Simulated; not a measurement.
**GeS (germanium sulfide) at BHLYP/STO-3G**

What is the energy change on altering one bond length of GeS (germanium sulfide) at BHLYP/STO-3G? 

The results are computed with an electronic-structure code.

58 further runs of the same task are left out: 29 that didn't finish, 29 set aside as unsound or not needed.

### Step 1. The molecule

GeS: 2 atoms, total charge 0, spin state singlet. SMILES: `[S+]#[Ge-]`. Geometry: the measured bond length.

Bond lengths: S1–Ge2 2.012 Å.

### Step 2. The energy at BHLYP/STO-3G

Contents of in.yaml:

```yaml
crystal:
  periodic: [false, false, false]
  atoms:
    - {symbol: S, position_ang: [0.000000, 0.000000, 0.000000]}
    - {symbol: Ge, position_ang: [0.000000, 0.000000, 2.012086]}
basis:
  gaussian:
    orbitals: STO-3G
hamiltonian:
  xc: {name: BHLYP}
accuracy: high
```

Command:

```
$ dft run in.yaml --threads 1 --pin off --max-ram 2610MiB --events-out events.jsonl --progress --plain --runs-dir runs
```

Output:

```text
Warning: RAYON_NUM_THREADS=1 ignored (pool sized by the plan → 1); use --threads N
Functional definition: BHLYP
  name "BHLYP"
  parameter a = 0.5
  exchange = (1 - a)*b88_x + a*exact_x
  correlation = lyp_c
374 factors; integrals over basis functions are off by at most 1.1e-8 eV
mean field evaluation 1: about -66581.2340 eV, gradient 1.9e1 eV
mean field evaluation 2: about -66570.7046 eV, gradient 5.9e1 eV
mean field evaluation 4: about -66583.1510 eV, gradient 1.5e-1 eV
mean field evaluation 8: about -66583.1503 eV, gradient 9.6e-3 eV
mean field evaluation 16: about -66583.1503 eV, gradient 1.0e-7 eV
mean field -66583.15033650 eV, -2446.8856431862 hartree, gradient 6.4e-9 eV, S^2 0.000000; 0 other end points of the search recorded, 0 dependent functions left out
reference -66583.15035286 eV, -2446.8856437872 hartree; 24, 24 occupied and 3, 3 virtual orbitals, 374 factors
Total energy: -66583.15035286 eV, -2446.8856437872 hartree
```

Wall time 0.99 s (1 thread of Arm Neoverse V1, shared host).

### Step 3. The distorted shape, same level

Contents of in.yaml:

```yaml
basis:
  gaussian:
    orbitals: STO-3G
crystal:
  periodic: [false, false, false]
  atoms:
    - {symbol: S, position_ang: [0.000000, 0.000000, -0.503014]}
    - {symbol: Ge, position_ang: [0.000000, 0.000000, 2.012086]}
hamiltonian:
  xc: {name: BHLYP}
accuracy: high
```

Command:

```
$ dft run in.yaml --threads 1 --pin off --max-ram 2610MiB --events-out events.jsonl --progress --plain --runs-dir runs
```

Output:

```text
Warning: RAYON_NUM_THREADS=1 ignored (pool sized by the plan → 1); use --threads N
[... 5 set-up lines as earlier in the session ...]
358 factors; integrals over basis functions are off by at most 1.1e-8 eV
mean field evaluation 1: about -66571.6083 eV, gradient 3.2e1 eV
mean field evaluation 2: about -66488.6913 eV, gradient 9.0e1 eV
mean field evaluation 4: about -66575.4196 eV, gradient 2.5e1 eV
mean field evaluation 8: about -66575.5115 eV, gradient 2.5e1 eV
mean field evaluation 16: about -66579.3740 eV, gradient 1.8e-8 eV
mean field -66579.37401747 eV, -2446.7468660213 hartree, gradient 4.5e-8 eV, S^2 0.000000; 0 other end points of the search recorded, 0 dependent functions left out
reference -66579.37403448 eV, -2446.7468666464 hartree; 24, 24 occupied and 3, 3 virtual orbitals, 358 factors
Total energy: -66579.37403448 eV, -2446.7468666464 hartree
```

Wall time 1.1 s (1 thread of Arm Neoverse V1, shared host).

### Step 4. What came out

Level: BHLYP/STO-3G.

| quantity | value |
| --- | --- |
| first shape: total energy | -2446.88564 Eh |
| distorted shape: total energy | -2446.74687 Eh |
| energy change with the S1–Ge2 bond stretched from 2.012 to 2.515 Å | 3.776 eV |

In words: With the S1–Ge2 bond stretched from 2.012 to 2.515 Å the energy rises by 3.78 eV (364 kJ/mol). The first shape isn't relaxed at this level, so the change isn't measured from a minimum. The minimal basis adds a large error of its own.
